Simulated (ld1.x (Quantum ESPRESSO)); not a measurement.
# F: generating and testing a TM potential

Task: generate the file, and judge it by its errors in other configurations, its logarithmic derivatives, its ghosts and its cutoff.

Method: ld1.x (Quantum ESPRESSO) 7.5, PBEsol, scalar-relativistic.

### Step 1. Settings

The settings as typed:

```json
{
  "element": "fluorine (F, Z = 9)",
  "type": "norm-conserving Troullier–Martins (Kleinman–Bylander form)",
  "frozen core": "[He]",
  "valence charge": "7",
  "reference configuration": "2s2 2p5",
  "partial waves": "2s (bound): rc 0.70 bohr; 2p (bound): rc 1.25 bohr; 3d channel at 0.2 Ry: rc 1.20 bohr",
  "local potential": "the d channel",
  "core correction": "a·sin(br)/r model core inside 0.45 bohr"
}
```

### Step 2. Generation

F.in reads:

```
 &input
   title='F', zed=9., rel=1, dft='PBESOL', iswitch=3,
   config='[He] 2s2 2p5 3d-2',
   nld=3, rlderiv=1.35, eminld=-4.0, emaxld=5.0, deld=0.02
 /
 &inputp
   pseudotype=2, tm=.true., lloc=2,
   nlcc=.true., rcore=0.45,
   file_pseudopw='F.UPF', file_wfcaegen='ae.wfc', file_wfcncgen='nc.wfc', file_beta='beta', file_chi='chi'
 /
3
2S  1  0   2.00   0.00  0.70  0.70  0.0
2P  2  1   5.00   0.00  1.25  1.25  0.0
3D  3  2  -2.00   0.20  1.20  1.20  0.0
 &test
   configts(1)='2s2 2p5'
 /
```

Run with:

```sh
$ ld1.x < F.in > F.out
```

What the program wrote to F.out (without the banner and most projector matrices):

```text
     Program LD1 v.7.5
     --------------------------- All-electron run ----------------------------

     F
     scalar relativistic calculation

     atomic number is  9.00
     dft =PBESOL   lsd =0 sic =0 latt =0  beta=0.20 tr2=1.0E-14
     Exchange-correlation= PBESOL
                           (   1   4  10   8   0   0   0)
     mesh =1105 r(mesh) =  99.76081 a.u. xmin = -7.00 dx = 0.01250
     1 Ry =  13.60569312 eV, c = 137.03599908

     n l     nl                  e(Ry)          e(Ha)          e(eV)
     1 0     1S 1( 2.00)       -48.5945       -24.2973      -661.1624
     2 0     2S 1( 2.00)        -2.1844        -1.0922       -29.7204
     2 1     2P 1( 5.00)        -0.8123        -0.4061       -11.0517

     final scf error:  4.9E-15 reached in  22 iterations

     Etot =    -198.896219 Ry,     -99.448109 Ha,   -2706.120913 eV

     Ekin =     198.653027 Ry,      99.326514 Ha,    2702.812129 eV
     Encl =    -476.966171 Ry,    -238.483086 Ha,   -6489.455357 eV
     Eh   =      99.223089 Ry,      49.611545 Ha,    1349.998902 eV
     Exc  =     -19.806164 Ry,      -9.903082 Ha,    -269.476588 eV

     normalization and overlap integrals

     s(1S/1S) =  1.000000  <r> =   0.1767  <r2> =    0.0421  r(max) =   0.1139
     s(2S/2S) =  1.000000  <r> =   1.0060  <r2> =    1.2343  r(max) =   0.7617
     s(2P/2P) =  1.000000  <r> =   1.1047  <r2> =    1.6352  r(max) =   0.7066

     ------------------------ End of All-electron run ------------------------

     --------------------- Generating NC pseudopotential ---------------------

      Generating local pot.: lloc=2, matching radius rcloc =   1.2000

      Computing core charge for nlcc:

       r > 0.45 : true rho core
       r < 0.45 : rho core = a sin(br)/r    a=   2.72  b=   6.04

      Integrated core pseudo-charge :   0.26

      Wfc   2S  rcut= 0.707  Using Troullier-Martins method

      Wfc   2P  rcut= 1.256  Using Troullier-Martins method

     ------------------- End of pseudopotential generation -------------------

     [... the all-electron block is printed once more ...]


     Computing logarithmic derivative in   1.34520
     Computing logarithmic derivative in   1.34520
     Computing the partial wave expansion
     R is outside the sphere for l=    0 j= 0.00
     R is outside the sphere for l=    1 j= 0.00
       no projector for channel:   2

     ---------------------- Testing the pseudopotential ----------------------

     F
     scalar relativistic calculation

     atomic number is  9.00   valence charge is  7.00
     dft =PBESOL   lsd =0 sic =0 latt =0  beta=0.20 tr2=1.0E-14
     mesh =1105 r(mesh) =  99.76081 xmin = -7.00 dx = 0.01250

     n l     nl             e AE (Ry)        e PS (Ry)    De AE-PS (Ry)
     1 0     2S   1( 2.00)       -2.18441       -2.18447        0.00006
     2 1     2P   1( 5.00)       -0.81228       -0.81229        0.00001

     eps = 2.4E-15  iter =  6

     Etot =    -198.896219 Ry,     -99.448109 Ha,   -2706.120913 eV
     Etotps =   -48.199423 Ry,     -24.099711 Ha,    -655.786555 eV

     Ekin =      33.705356 Ry,      16.852678 Ha,     458.584726 eV
     Encl =    -111.797358 Ry,     -55.898679 Ha,   -1521.080546 eV
     Ehrt =      41.984904 Ry,      20.992452 Ha,     571.233719 eV
     Ecxc =      -9.397686 Ry,      -4.698843 Ha,    -127.862029 eV
     (Ecc =      -0.365900 Ry,      -0.182950 Ha,      -4.978322 eV)
     Epseu=      -2.694639 Ry,      -1.347319 Ha,     -36.662425 eV

     ---------------------- End of pseudopotential test ----------------------
```

Run time: 0.77 s. Hardware: 1 thread of Neoverse-V1, shared host. This counts the later configuration tests of the new file too.

Partial waves on a coarse radial grid (AE all-electron, PS pseudo):

| r (bohr) | 2s AE | 2s PS | 2p AE | 2p PS |
| --- | --- | --- | --- | --- |
| 0.062 | -0.4193 | 0.0697 | 0.0625 | 0.0242 |
| 0.125 | -0.4138 | 0.1449 | 0.1955 | 0.0954 |
| 0.188 | -0.2222 | 0.2292 | 0.3454 | 0.2056 |
| 0.250 | 0.0251 | 0.3251 | 0.4847 | 0.3397 |
| 0.312 | 0.2710 | 0.4359 | 0.6051 | 0.4847 |
| 0.375 | 0.4914 | 0.5616 | 0.7048 | 0.6277 |
| 0.438 | 0.6715 | 0.6916 | 0.7819 | 0.7525 |
| 0.500 | 0.8078 | 0.8101 | 0.8371 | 0.8485 |
| 0.562 | 0.9061 | 0.9055 | 0.8741 | 0.9138 |
| 0.625 | 0.9720 | 0.9718 | 0.8959 | 0.9494 |
| 0.688 | 1.0091 | 1.0091 | 0.9046 | 0.9589 |
| 0.750 | 1.0231 | 1.0231 | 0.9029 | 0.9492 |
| 0.812 | 1.0193 | 1.0193 | 0.8932 | 0.9273 |
| 0.875 | 1.0015 | 1.0015 | 0.8769 | 0.8986 |
| 0.938 | 0.9732 | 0.9732 | 0.8558 | 0.8674 |
| 1.000 | 0.9381 | 0.9381 | 0.8315 | 0.8366 |
| 1.062 | 0.8979 | 0.8979 | 0.8049 | 0.8065 |
| 1.125 | 0.8538 | 0.8538 | 0.7762 | 0.7765 |
| 1.188 | 0.8079 | 0.8079 | 0.7464 | 0.7464 |
| 1.250 | 0.7620 | 0.7620 | 0.7167 | 0.7167 |
| 1.312 | 0.7162 | 0.7162 | 0.6868 | 0.6868 |
| 1.375 | 0.6705 | 0.6705 | 0.6566 | 0.6566 |
| 1.438 | 0.6261 | 0.6261 | 0.6269 | 0.6269 |
| 1.500 | 0.5840 | 0.5840 | 0.5983 | 0.5983 |
| 1.562 | 0.5436 | 0.5436 | 0.5703 | 0.5703 |
| 1.625 | 0.5046 | 0.5046 | 0.5428 | 0.5428 |

### Step 3. Configuration tests

F.test.in reads:

```
 &input
   title='F', zed=9., rel=1, dft='PBESOL', iswitch=2,
   config='[He] 2s2 2p5 3d-2'
 /
 &test
   file_pseudo='F.UPF', nconf=8,
   configts(1)='2s2 2p5',
   configts(2)='2s2 2p4',
   configts(3)='2s2 2p3',
   configts(4)='2s2 2p2',
   configts(5)='2s2 2p1',
   configts(6)='2s1 2p5',
   configts(7)='2s1 2p6',
   configts(8)='2s2 2p4.5'
 /
```

Run with:

```sh
$ ld1.x < F.test.in > F.test.out
```

F.test.out, the pseudopotential blocks:

```text
     ---------------------- Testing the pseudopotential ----------------------

     F
     scalar relativistic calculation

     atomic number is  9.00   valence charge is  7.00
     dft =PBESOL   lsd =0 sic =0 latt =0  beta=0.20 tr2=1.0E-14
     mesh =1105 r(mesh) =  99.76081 xmin = -7.00 dx = 0.01250

     n l     nl             e AE (Ry)        e PS (Ry)    De AE-PS (Ry)
     1 0     2S   1( 2.00)       -2.18441       -2.18447        0.00006
     2 1     2P   1( 5.00)       -0.81228       -0.81229        0.00001

     eps = 5.9E-16  iter =  4

     Etot =    -198.896219 Ry,     -99.448109 Ha,   -2706.120914 eV
     Etotps =   -48.199422 Ry,     -24.099711 Ha,    -655.786547 eV

     Ekin =      33.705357 Ry,      16.852678 Ha,     458.584741 eV
     Encl =    -111.797359 Ry,     -55.898679 Ha,   -1521.080555 eV
     Ehrt =      41.984904 Ry,      20.992452 Ha,     571.233723 eV
     Ecxc =      -9.397686 Ry,      -4.698843 Ha,    -127.862030 eV
     (Ecc =      -0.365900 Ry,      -0.182950 Ha,      -4.978322 eV)
     Epseu=      -2.694639 Ry,      -1.347319 Ha,     -36.662426 eV

     ---------------------- End of pseudopotential test ----------------------

     ---------------------- Testing the pseudopotential ----------------------

     F
     [...]
     n l     nl             e AE (Ry)        e PS (Ry)    De AE-PS (Ry)
     1 0     2S   1( 2.00)       -3.46782       -3.46948        0.00165
     2 1     2P   1( 4.00)       -2.07413       -2.07177       -0.00236

     eps = 8.1E-15  iter =  7

     Etot =    -197.476466 Ry,     -98.738233 Ha,   -2686.804198 eV
     Etotps =   -46.780323 Ry,     -23.390161 Ha,    -636.478714 eV
     dEtot_ae =       1.419752 Ry
     dEtot_ps =       1.419099 Ry,   Delta E=       0.000653 Ry

     [...]
     ---------------------- End of pseudopotential test ----------------------

     ---------------------- Testing the pseudopotential ----------------------

     F
     [...]
     n l     nl             e AE (Ry)        e PS (Ry)    De AE-PS (Ry)
     1 0     2S   1( 2.00)       -4.97983       -4.98005        0.00022
     2 1     2P   1( 3.00)       -3.59242       -3.57874       -0.01368  !

     eps = 8.4E-16  iter =  7

     Etot =    -194.663071 Ry,     -97.331535 Ha,   -2648.526005 eV
     Etotps =   -43.973719 Ry,     -21.986859 Ha,    -598.292924 eV
     dEtot_ae =       4.233148 Ry
     dEtot_ps =       4.225703 Ry,   Delta E=       0.007444 Ry

     [...]
     ---------------------- End of pseudopotential test ----------------------

     ---------------------- Testing the pseudopotential ----------------------

     F
     [...]
     n l     nl             e AE (Ry)        e PS (Ry)    De AE-PS (Ry)
     1 0     2S   1( 2.00)       -6.68351       -6.67382       -0.00969  !
     2 1     2P   1( 2.00)       -5.33500       -5.29175       -0.04326  !

     eps = 5.1E-15  iter =  7

     Etot =    -190.217225 Ry,     -95.108612 Ha,   -2588.037187 eV
     Etotps =   -39.554191 Ry,     -19.777095 Ha,    -538.162182 eV
     dEtot_ae =       8.678994 Ry
     dEtot_ps =       8.645231 Ry,   Delta E=       0.033762 Ry

     [...]
     ---------------------- End of pseudopotential test ----------------------

     ---------------------- Testing the pseudopotential ----------------------

     F
     [...]
     n l     nl             e AE (Ry)        e PS (Ry)    De AE-PS (Ry)
     1 0     2S   1( 2.00)       -8.55411       -8.51893       -0.03518  !
     2 1     2P   1( 1.00)       -7.27887       -7.17626       -0.10260  !

     eps = 4.5E-16  iter =  7

     Etot =    -183.926283 Ry,     -91.963141 Ha,   -2502.444558 eV
     Etotps =   -33.332945 Ry,     -16.666472 Ha,    -453.517820 eV
     dEtot_ae =      14.969936 Ry
     dEtot_ps =      14.866477 Ry,   Delta E=       0.103459 Ry

     [...]
     ---------------------- End of pseudopotential test ----------------------

     ---------------------- Testing the pseudopotential ----------------------

     F
     [...]
     n l     nl             e AE (Ry)        e PS (Ry)    De AE-PS (Ry)
     1 0     2S   1( 1.00)       -3.48092       -3.48485        0.00393
     2 1     2P   1( 5.00)       -2.08348       -2.08678        0.00330

     eps = 5.8E-15  iter = 14

     Etot =    -196.080875 Ry,     -98.040438 Ha,   -2667.816217 eV
     Etotps =   -45.382425 Ry,     -22.691212 Ha,    -617.459348 eV
     dEtot_ae =       2.815343 Ry
     dEtot_ps =       2.816997 Ry,   Delta E=      -0.001654 Ry

     [...]
     ---------------------- End of pseudopotential test ----------------------

     ---------------------- Testing the pseudopotential ----------------------

     F
     [...]
     n l     nl             e AE (Ry)        e PS (Ry)    De AE-PS (Ry)
     1 0     2S   1( 1.00)       -2.22012       -2.21949       -0.00063
     2 1     2P   1( 6.00)       -0.84401       -0.84572        0.00171

     eps = 4.3E-15  iter = 11

     Etot =    -197.522087 Ry,     -98.761043 Ha,   -2687.424895 eV
     Etotps =   -46.826424 Ry,     -23.413212 Ha,    -637.105952 eV
     dEtot_ae =       1.374132 Ry
     dEtot_ps =       1.372998 Ry,   Delta E=       0.001134 Ry

     [...]
     ---------------------- End of pseudopotential test ----------------------

     ---------------------- Testing the pseudopotential ----------------------

     F
     [...]
     n l     nl             e AE (Ry)        e PS (Ry)    De AE-PS (Ry)
     1 0     2S   1( 2.00)       -2.79410       -2.79507        0.00096
     2 1     2P   1( 4.50)       -1.40819       -1.40765       -0.00054

     eps = 1.6E-15  iter =  9

     Etot =    -198.344238 Ry,     -99.172119 Ha,   -2698.610838 eV
     Etotps =   -47.647495 Ry,     -23.823748 Ha,    -648.277196 eV
     dEtot_ae =       0.551980 Ry
     dEtot_ps =       0.551927 Ry,   Delta E=       0.000053 Ry

     [...]
     ---------------------- End of pseudopotential test ----------------------
```

Excitation and ionisation energies from 2s2 2p5, with the error of the potential.

| valence configuration | charge | ΔE all-electron (eV) | error AE − PS (meV) |
| --- | --- | --- | --- |
| 2s2 2p4 | +1 | 19.317 | +8.9 |
| 2s2 2p3 | +2 | 57.595 | +101 |
| 2s2 2p2 | +3 | 118.084 | +459 |
| 2s2 2p1 | +4 | 203.676 | +1408 |
| 2s1 2p5 | +1 | 38.305 | -23 |
| 2s1 2p6 | 0 | 18.696 | +15 |
| 2s2 2p4.5 | +0.5 | 7.510 | +0.7 |

### Step 4. Scattering by logarithmic derivatives

Taken from the files of the generation run. The phase is arctan(r·u′/u) with u = r·R, unwrapped, with energies in Ry. A pole is an energy at which the radial function vanishes at the test radius. The pseudo phase is shifted by a multiple of π to meet the all-electron one at the reference energy. Levels narrower than the energy grid can be missing from the poles. The last column is the largest difference on the grid between −1 and +1 Ry.

| channel | radius (bohr) | reference (Ry) | poles AE | poles PS | window around the reference with phases within 0.05 rad (Ry) | largest difference near zero (rad) |
| --- | --- | --- | --- | --- | --- | --- |
| s | 1.34 | -2.18 | 0.04 | 0.04 | the whole range | 0.001 |
| p | 1.34 | -0.81 | 1.12 | 1.15 | the whole range | 0.003 |
| d | 1.34 | 0.20 | none | none | the whole range | 0.000 |

Phases (rad) along the scan:

| E (Ry) | p AE | p PS | s AE | s PS |
| --- | --- | --- | --- | --- |
| -4.00 | 1.119 | 1.120 | 0.773 | 0.772 |
| -3.52 | 1.066 | 1.067 | 0.498 | 0.497 |
| -3.04 | 0.990 | 0.992 | 0.010 | 0.009 |
| -2.56 | 0.873 | 0.875 | -0.599 | -0.599 |
| -2.08 | 0.670 | 0.672 | -1.024 | -1.024 |
| -1.60 | 0.281 | 0.283 | -1.258 | -1.259 |
| -1.12 | -0.364 | -0.364 | -1.396 | -1.396 |
| -0.64 | -0.934 | -0.934 | -1.485 | -1.486 |
| -0.16 | -1.245 | -1.244 | -1.549 | -1.549 |
| 0.32 | -1.414 | -1.413 | -1.597 | -1.598 |
| 0.80 | -1.519 | -1.516 | -1.637 | -1.638 |
| 1.28 | -1.592 | -1.589 | -1.671 | -1.672 |
| 1.76 | -1.648 | -1.644 | -1.701 | -1.703 |
| 2.24 | -1.695 | -1.689 | -1.729 | -1.732 |
| 2.72 | -1.736 | -1.729 | -1.757 | -1.761 |
| 3.20 | -1.776 | -1.766 | -1.785 | -1.789 |
| 3.68 | -1.815 | -1.803 | -1.813 | -1.819 |
| 4.16 | -1.856 | -1.841 | -1.844 | -1.852 |
| 4.64 | -1.902 | -1.881 | -1.877 | -1.888 |

### Step 5. Cutoff and ghost test in a Bessel basis

A separate test, outside the generator: the pseudo-atom's Hamiltonian at the reference potential is diagonalised in spherical Bessel functions j_l(qr) that vanish at 20 bohr, with q² up to the cutoff.

All-electron valence levels (Ry): 2s -2.1844, 2p -0.8123. The lowest levels of each channel (Ry) by cutoff; the last column sums, over occupied levels, occupation times the distance from the level at 400 Ry. A positive value at high cutoff is not a bound level.

| cutoff (Ry) | s #1 | p #1 | d #1 | f #1 | Σ f·Δε (mRy) |
| --- | --- | --- | --- | --- | --- |
| 8 | -1.8957 | -0.0059 | 0.0807 | 0.1213 | 4610.4 |
| 21 | -1.9757 | -0.2495 | 0.0807 | 0.1213 | 3232.5 |
| 50 | -2.1110 | -0.7275 | 0.0807 | 0.1213 | 571.8 |
| 90 | -2.1768 | -0.8116 | 0.0807 | 0.1213 | 19.5 |
| 140 | -2.1803 | -0.8122 | 0.0807 | 0.1213 | 9.5 |
| 180 | -2.1819 | -0.8124 | 0.0807 | 0.1213 | 5.4 |
| 260 | -2.1843 | -0.8124 | 0.0807 | 0.1213 | 0.4 |
| 350 | -2.1845 | -0.8124 | 0.0807 | 0.1213 | 0.1 |
| 400 | -2.1846 | -0.8124 | 0.0807 | 0.1213 | 0.0 |

The sum stays within 10 mRy from 140 Ry and within 1 mRy from 260 Ry. The sum leaves out empty levels, which can need more. Ghost test: no level below the all-electron spectrum of its channel (s, p, d, f tested).

### Step 6. Summary of results

| quantity | value |
| --- | --- |
| cutoffs for 10 and 1 mRy, occupied levels | 140 Ry and 260 Ry |
| bound ghosts | none found |
| largest test error (AE − PS) | +1408 meV, for 2s2 2p1 |
| largest phase difference near zero energy, channels read | 0.003 rad |

The worst unpolarised test, 2s2 2p1, is off by 1408 meV on 203.7 eV; by total energies transferability rates as poor. That test lies far up in energy; among those under 40 eV, nearer to bonding, the largest error is 23 meV. By its cutoff, 140 Ry for the looser tolerance, it is very hard. The slowest occupied level is 2s: taken alone it needs 230 Ry to come within 1 mRy, against 90 Ry for 2p. The Bessel-basis test finds no level below the valence levels. Near zero energy the phases of the channels with partial waves agree within 0.003 rad. All of this concerns the isolated atom, not yet a solid.
